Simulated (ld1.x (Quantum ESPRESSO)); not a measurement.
# Pseudopotential generation for O: TM, PBEsol

Do these settings give a usable potential? It is generated, then checked for transferability, scattering, ghosts and hardness.

Method: ld1.x (Quantum ESPRESSO) 7.5, PBEsol, scalar-relativistic.

### 1 The design

The settings as typed:

| Property | Result |
| --- | --- |
| element | oxygen (O, Z = 8) |
| type | norm-conserving Troullier–Martins (Kleinman–Bylander form) |
| frozen core | [He] |
| valence charge | 6 |
| reference configuration | 2s2 2p4 |
| partial waves | 2s (bound): rc 0.75 bohr; 2p (bound): rc 1.45 bohr; 3d channel at 0.1 Ry: rc 1.30 bohr |
| local potential | the d channel |
| core correction | not asked for |

An earlier all-electron run gives the scale for the radii.

All-electron outer shells of the reference configuration (PBEsol, scalar-relativistic, ld1.x):

| shell | level (eV) | outermost node (bohr) | outermost maximum (bohr) |
| --- | --- | --- | --- |
| 1s | -512.77 | – | 0.13 |
| 2s | -23.81 | 0.28 | 0.87 |
| 2p | -8.97 | – | 0.82 |

### 2 Generating the potential

O.in reads:

```
 &input
   title='O', zed=8., rel=1, dft='PBESOL', iswitch=3,
   config='[He] 2s2 2p4 3d-2',
   nld=3, rlderiv=1.60, eminld=-4.0, emaxld=5.0, deld=0.02
 /
 &inputp
   pseudotype=2, tm=.true., lloc=2,
   nlcc=.false.,
   file_pseudopw='O.UPF', file_wfcaegen='ae.wfc', file_wfcncgen='nc.wfc', file_beta='beta', file_chi='chi'
 /
3
2S  1  0   2.00   0.00  0.75  0.75  0.0
2P  2  1   4.00   0.00  1.45  1.45  0.0
3D  3  2  -2.00   0.10  1.30  1.30  0.0
 &test
   configts(1)='2s2 2p4'
 /
```

The run is started by

```console
$ ld1.x < O.in > O.out
```

The output, O.out (without the banner and most projector matrices):

```text
     Program LD1 v.7.5
     --------------------------- All-electron run ----------------------------

     O
     scalar relativistic calculation

     atomic number is  8.00
     dft =PBESOL   lsd =0 sic =0 latt =0  beta=0.20 tr2=1.0E-14
     Exchange-correlation= PBESOL
                           (   1   4  10   8   0   0   0)
     mesh =1095 r(mesh) =  99.04343 a.u. xmin = -7.00 dx = 0.01250
     1 Ry =  13.60569312 eV, c = 137.03599908

     n l     nl                  e(Ry)          e(Ha)          e(eV)
     1 0     1S 1( 2.00)       -37.6881       -18.8440      -512.7722
     2 0     2S 1( 2.00)        -1.7499        -0.8749       -23.8085
     2 1     2P 1( 4.00)        -0.6596        -0.3298        -8.9741

     final scf error:  7.2E-15 reached in  21 iterations

     Etot =    -149.497955 Ry,     -74.748978 Ha,   -2034.023303 eV

     Ekin =     149.220136 Ry,      74.610068 Ha,    2030.243383 eV
     Encl =    -355.466522 Ry,    -177.733261 Ha,   -4836.368412 eV
     Eh   =      72.766102 Ry,      36.383051 Ha,     990.033250 eV
     Exc  =     -16.017671 Ry,      -8.008836 Ha,    -217.931523 eV

     normalization and overlap integrals

     s(1S/1S) =  1.000000  <r> =   0.1999  <r2> =    0.0540  r(max) =   0.1298
     s(2S/2S) =  1.000000  <r> =   1.1424  <r2> =    1.5888  r(max) =   0.8677
     s(2P/2P) =  1.000000  <r> =   1.2653  <r2> =    2.1329  r(max) =   0.8151

     ------------------------ End of All-electron run ------------------------

     --------------------- Generating NC pseudopotential ---------------------

      Generating local pot.: lloc=2, matching radius rcloc =   1.3000

      Wfc   2S  rcut= 0.756  Using Troullier-Martins method

      Wfc   2P  rcut= 1.449  Using Troullier-Martins method

     ------------------- End of pseudopotential generation -------------------

     [... the all-electron block is printed once more ...]


     Computing logarithmic derivative in   1.59094
     Computing logarithmic derivative in   1.59094
     Computing the partial wave expansion
     R is outside the sphere for l=    0 j= 0.00
     R is outside the sphere for l=    1 j= 0.00
       no projector for channel:   2

     ---------------------- Testing the pseudopotential ----------------------

     O
     scalar relativistic calculation

     atomic number is  8.00   valence charge is  6.00
     dft =PBESOL   lsd =0 sic =0 latt =0  beta=0.20 tr2=1.0E-14
     mesh =1095 r(mesh) =  99.04343 xmin = -7.00 dx = 0.01250

     n l     nl             e AE (Ry)        e PS (Ry)    De AE-PS (Ry)
     1 0     2S   1( 2.00)       -1.74989       -1.74992        0.00004
     2 1     2P   1( 4.00)       -0.65958       -0.65959        0.00000

     eps = 6.8E-15  iter =  8

     Etot =    -149.497955 Ry,     -74.748978 Ha,   -2034.023303 eV
     Etotps =   -31.276620 Ry,     -15.638310 Ha,    -425.540099 eV

     Ekin =      21.072217 Ry,      10.536108 Ha,     286.702117 eV
     Encl =     -72.383382 Ry,     -36.191691 Ha,    -984.826077 eV
     Ehrt =      27.062095 Ry,      13.531047 Ha,     368.198558 eV
     Ecxc =      -6.347324 Ry,      -3.173662 Ha,     -86.359739 eV
     Epseu=      -0.680227 Ry,      -0.340113 Ha,      -9.254959 eV

     ---------------------- End of pseudopotential test ----------------------
```

It took 0.65 s on 1 thread of Neoverse-V2, shared host. (Generation and the later configuration tests together.)

Partial waves on a coarse radial grid (AE all-electron, PS pseudo):

```
r (bohr)    2s AE   2s PS
   0.072  -0.3946  0.0650
   0.145  -0.3798  0.1356
   0.217  -0.1950  0.2147
   0.290   0.0452  0.3088
   0.362   0.2774  0.4173
   0.435   0.4829  0.5401
   0.507   0.6473  0.6637
   0.580   0.7740  0.7764
   0.652   0.8625  0.8626
   0.725   0.9203  0.9203
   0.798   0.9513  0.9513
   0.870   0.9608  0.9608
   0.942   0.9539  0.9539
   1.015   0.9342  0.9342
   1.088   0.9051  0.9051
   1.160   0.8698  0.8698
   1.232   0.8301  0.8301
   1.305   0.7870  0.7870
   1.378   0.7426  0.7426
   1.450   0.6983  0.6983
   1.522   0.6545  0.6545
   1.595   0.6110  0.6110
   1.668   0.5688  0.5688
   1.740   0.5290  0.5290
   1.812   0.4909  0.4909
   1.885   0.4543  0.4543
```

### 3 Testing the new file in other configurations

O.test.in reads:

```
 &input
   title='O', zed=8., rel=1, dft='PBESOL', iswitch=2,
   config='[He] 2s2 2p4 3d-2'
 /
 &test
   file_pseudo='O.UPF', nconf=8,
   configts(1)='2s2 2p4',
   configts(2)='2s2 2p3',
   configts(3)='2s2 2p2',
   configts(4)='2s2 2p1',
   configts(5)='2s1 2p4',
   configts(6)='2s0 2p6',
   configts(7)='2s2 2p3.5',
   configts(8)='2s1 2p5'
 /
```

The run is started by

```console
$ ld1.x < O.test.in > O.test.out
```

O.test.out, the pseudopotential blocks:

```text
     ---------------------- Testing the pseudopotential ----------------------

     O
     scalar relativistic calculation

     atomic number is  8.00   valence charge is  6.00
     dft =PBESOL   lsd =0 sic =0 latt =0  beta=0.20 tr2=1.0E-14
     mesh =1095 r(mesh) =  99.04343 xmin = -7.00 dx = 0.01250

     n l     nl             e AE (Ry)        e PS (Ry)    De AE-PS (Ry)
     1 0     2S   1( 2.00)       -1.74989       -1.74992        0.00004
     2 1     2P   1( 4.00)       -0.65958       -0.65959        0.00000

     eps = 6.7E-15  iter = 10

     Etot =    -149.497955 Ry,     -74.748978 Ha,   -2034.023303 eV
     Etotps =   -31.276620 Ry,     -15.638310 Ha,    -425.540100 eV

     Ekin =      21.072217 Ry,      10.536108 Ha,     286.702118 eV
     Encl =     -72.383382 Ry,     -36.191691 Ha,    -984.826080 eV
     Ehrt =      27.062095 Ry,      13.531047 Ha,     368.198559 eV
     Ecxc =      -6.347324 Ry,      -3.173662 Ha,     -86.359739 eV
     Epseu=      -0.680227 Ry,      -0.340113 Ha,      -9.254959 eV

     ---------------------- End of pseudopotential test ----------------------

     ---------------------- Testing the pseudopotential ----------------------

     O
     [...]
     n l     nl             e AE (Ry)        e PS (Ry)    De AE-PS (Ry)
     1 0     2S   1( 2.00)       -2.90197       -2.90298        0.00100
     2 1     2P   1( 3.00)       -1.79058       -1.78722       -0.00336

     eps = 8.7E-15  iter = 22

     Etot =    -148.295550 Ry,     -74.147775 Ha,   -2017.663744 eV
     Etotps =   -30.075228 Ry,     -15.037614 Ha,    -409.194330 eV
     dEtot_ae =       1.202405 Ry
     dEtot_ps =       1.201392 Ry,   Delta E=       0.001013 Ry

     [...]
     ---------------------- End of pseudopotential test ----------------------

     ---------------------- Testing the pseudopotential ----------------------

     O
     [...]
     n l     nl             e AE (Ry)        e PS (Ry)    De AE-PS (Ry)
     1 0     2S   1( 2.00)       -4.27257       -4.26920       -0.00337
     2 1     2P   1( 2.00)       -3.16857       -3.14915       -0.01942  !

     eps = 4.8E-15  iter = 10

     Etot =    -145.834981 Ry,     -72.917491 Ha,   -1984.186004 eV
     Etotps =   -27.624390 Ry,     -13.812195 Ha,    -375.848977 eV
     dEtot_ae =       3.662974 Ry
     dEtot_ps =       3.652230 Ry,   Delta E=       0.010744 Ry

     [...]
     ---------------------- End of pseudopotential test ----------------------

     ---------------------- Testing the pseudopotential ----------------------

     O
     [...]
     n l     nl             e AE (Ry)        e PS (Ry)    De AE-PS (Ry)
     1 0     2S   1( 2.00)       -5.82339       -5.80189       -0.02150  !
     2 1     2P   1( 1.00)       -4.75965       -4.69769       -0.06197  !

     eps = 6.9E-15  iter = 20

     Etot =    -141.887600 Ry,     -70.943800 Ha,   -1930.479141 eV
     Etotps =   -23.714679 Ry,     -11.857340 Ha,    -322.654645 eV
     dEtot_ae =       7.610356 Ry
     dEtot_ps =       7.561941 Ry,   Delta E=       0.048414 Ry

     [...]
     ---------------------- End of pseudopotential test ----------------------

     ---------------------- Testing the pseudopotential ----------------------

     O
     [...]
     n l     nl             e AE (Ry)        e PS (Ry)    De AE-PS (Ry)
     1 0     2S   1( 1.00)       -2.91279       -2.91752        0.00473
     2 1     2P   1( 4.00)       -1.79903       -1.80207        0.00304

     eps = 9.8E-15  iter = 15

     Etot =    -147.182954 Ry,     -73.591477 Ha,   -2002.526110 eV
     Etotps =   -28.959669 Ry,     -14.479834 Ha,    -394.016368 eV
     dEtot_ae =       2.315001 Ry
     dEtot_ps =       2.316952 Ry,   Delta E=      -0.001951 Ry

     [...]
     ---------------------- End of pseudopotential test ----------------------

     ---------------------- Testing the pseudopotential ----------------------

     O
     [...]
     n l     nl             e AE (Ry)        e PS (Ry)    De AE-PS (Ry)
     1 0     2S   1( 0.00)       -1.81612       -1.81601       -0.00011
     2 1     2P   1( 6.00)       -0.72008       -0.72295        0.00287

     eps = 5.2E-16  iter =  9

     Etot =    -147.311516 Ry,     -73.655758 Ha,   -2004.275278 eV
     Etotps =   -29.093208 Ry,     -14.546604 Ha,    -395.833259 eV
     dEtot_ae =       2.186440 Ry
     dEtot_ps =       2.183413 Ry,   Delta E=       0.003027 Ry

     [...]
     ---------------------- End of pseudopotential test ----------------------

     ---------------------- Testing the pseudopotential ----------------------

     O
     [...]
     n l     nl             e AE (Ry)        e PS (Ry)    De AE-PS (Ry)
     1 0     2S   1( 2.00)       -2.29511       -2.29589        0.00078
     2 1     2P   1( 3.50)       -1.19118       -1.19041       -0.00078

     eps = 8.9E-15  iter = 19

     Etot =    -149.038299 Ry,     -74.519149 Ha,   -2027.769359 eV
     Etotps =   -30.817078 Ry,     -15.408539 Ha,    -419.287711 eV
     dEtot_ae =       0.459656 Ry
     dEtot_ps =       0.459542 Ry,   Delta E=       0.000114 Ry

     [...]
     ---------------------- End of pseudopotential test ----------------------

     ---------------------- Testing the pseudopotential ----------------------

     O
     [...]
     n l     nl             e AE (Ry)        e PS (Ry)    De AE-PS (Ry)
     1 0     2S   1( 1.00)       -1.78405       -1.78424        0.00019
     2 1     2P   1( 5.00)       -0.69081       -0.69254        0.00172

     eps = 8.7E-15  iter = 23

     Etot =    -148.406165 Ry,     -74.203082 Ha,   -2019.168736 eV
     Etotps =   -30.185608 Ry,     -15.092804 Ha,    -410.696123 eV
     dEtot_ae =       1.091791 Ry
     dEtot_ps =       1.091012 Ry,   Delta E=       0.000778 Ry

     [...]
     ---------------------- End of pseudopotential test ----------------------
```

Energies count from the reference configuration 2s2 2p4; the error is all-electron less pseudo.

| valence configuration | charge | ΔE all-electron (eV) | error AE − PS (meV) |
| --- | --- | --- | --- |
| 2s2 2p3 | +1 | 16.360 | +14 |
| 2s2 2p2 | +2 | 49.837 | +146 |
| 2s2 2p1 | +3 | 103.544 | +659 |
| 2s1 2p4 | +1 | 31.497 | -27 |
| 2s0 2p6 | 0 | 29.748 | +41 |
| 2s2 2p3.5 | +0.5 | 6.254 | +1.6 |
| 2s1 2p5 | 0 | 14.855 | +11 |

### 4 Scattering by logarithmic derivatives

Taken from the files of the generation run. The phase is arctan(r·u′/u) with u = r·R, unwrapped, with energies in Ry. A pole is an energy at which the radial function vanishes at the test radius. The pseudo phase is shifted by a multiple of π to meet the all-electron one at the reference energy. Levels narrower than the energy grid can be missing from the poles. The last column is the largest difference on the grid between −1 and +1 Ry.

| channel | radius (bohr) | reference (Ry) | poles AE | poles PS | window around the reference with phases within 0.05 rad (Ry) | largest difference near zero (rad) |
| --- | --- | --- | --- | --- | --- | --- |
| s | 1.59 | -1.75 | -0.29 | -0.30 | below 4.9 | 0.002 |
| p | 1.59 | -0.66 | 0.68 | 0.69 | below 4.2 | 0.003 |
| d | 1.59 | 0.10 | none | none | the whole range | 0.000 |

Phases (rad) along the scan:

```
E (Ry)    p AE    p PS    s AE    s PS
 -4.00   1.216   1.216   1.087   1.087
 -3.52   1.181   1.182   0.983   0.983
 -3.04   1.133   1.134   0.786   0.785
 -2.56   1.061   1.062   0.335   0.334
 -2.08   0.940   0.942  -0.526  -0.526
 -1.60   0.695   0.697  -1.123  -1.123
 -1.12   0.093   0.095  -1.379  -1.379
 -0.64  -0.820  -0.820  -1.510  -1.510
 -0.16  -1.283  -1.282  -1.591  -1.591
  0.32  -1.484  -1.482  -1.649  -1.650
  0.80  -1.595  -1.592  -1.695  -1.697
  1.28  -1.671  -1.667  -1.736  -1.739
  1.76  -1.732  -1.726  -1.776  -1.779
  2.24  -1.788  -1.779  -1.816  -1.820
  2.72  -1.844  -1.831  -1.860  -1.866
  3.20  -1.907  -1.888  -1.911  -1.920
  3.68  -1.984  -1.954  -1.972  -1.986
  4.16  -2.085  -2.038  -2.051  -2.074
  4.64  -2.229  -2.151  -2.159  -2.197
```

### 5 Plane-wave convergence, by spherical Bessel functions

A separate test, outside the generator: the pseudo-atom's Hamiltonian at the reference potential is diagonalised in spherical Bessel functions j_l(qr) that vanish at 20 bohr, with q² up to the cutoff.

All-electron valence levels (Ry): 2s -1.7499, 2p -0.6596. The lowest levels of each channel (Ry) by cutoff; the last column sums, over occupied levels, occupation times the distance from the level at 400 Ry. A positive value at high cutoff is not a bound level.

```
cutoff (Ry)     s #1     p #1    d #1    f #1  Σ f·Δε (mRy)
          8  -1.5659  -0.0597  0.0794  0.1207        2767.5
         18  -1.5881  -0.2863  0.0794  0.1207        1816.5
         30  -1.6421  -0.5193  0.0794  0.1207         776.7
         50  -1.7238  -0.6483  0.0794  0.1207          97.3
         70  -1.7439  -0.6591  0.0794  0.1207          13.8
         80  -1.7459  -0.6593  0.0794  0.1207           9.3
        110  -1.7467  -0.6595  0.0794  0.1207           6.7
        160  -1.7487  -0.6596  0.0794  0.1207           2.5
        200  -1.7497  -0.6596  0.0794  0.1207           0.5
        260  -1.7498  -0.6596  0.0794  0.1207           0.1
        400  -1.7499  -0.6596  0.0794  0.1207           0.0
```

The sum stays within 10 mRy from 80 Ry and within 1 mRy from 200 Ry. The sum leaves out empty levels, which can need more. Ghost test: no level below the all-electron spectrum of its channel (s, p, d, f tested).

### 6 What came out

```
                                                quantity                  value
               cutoffs for 10 and 1 mRy, occupied levels       80 Ry and 200 Ry
                                            bound ghosts             none found
                            largest test error (AE − PS)  +659 meV, for 2s2 2p1
largest phase difference near zero energy, channels read              0.003 rad
```

In words: By total energies transferability is poor: the largest error is 659 meV on 103.5 eV, for 2s2 2p1. That test lies far up in energy; among those under 40 eV, nearer to bonding, the largest error is 41 meV. By its cutoff, 80 Ry for the looser tolerance, it is hard. The slowest occupied level is 2s: taken alone it needs 180 Ry to come within 1 mRy, against 70 Ry for 2p. The Bessel-basis test finds no level below the valence levels. Near zero energy the phases of the channels with partial waves agree within 0.003 rad.
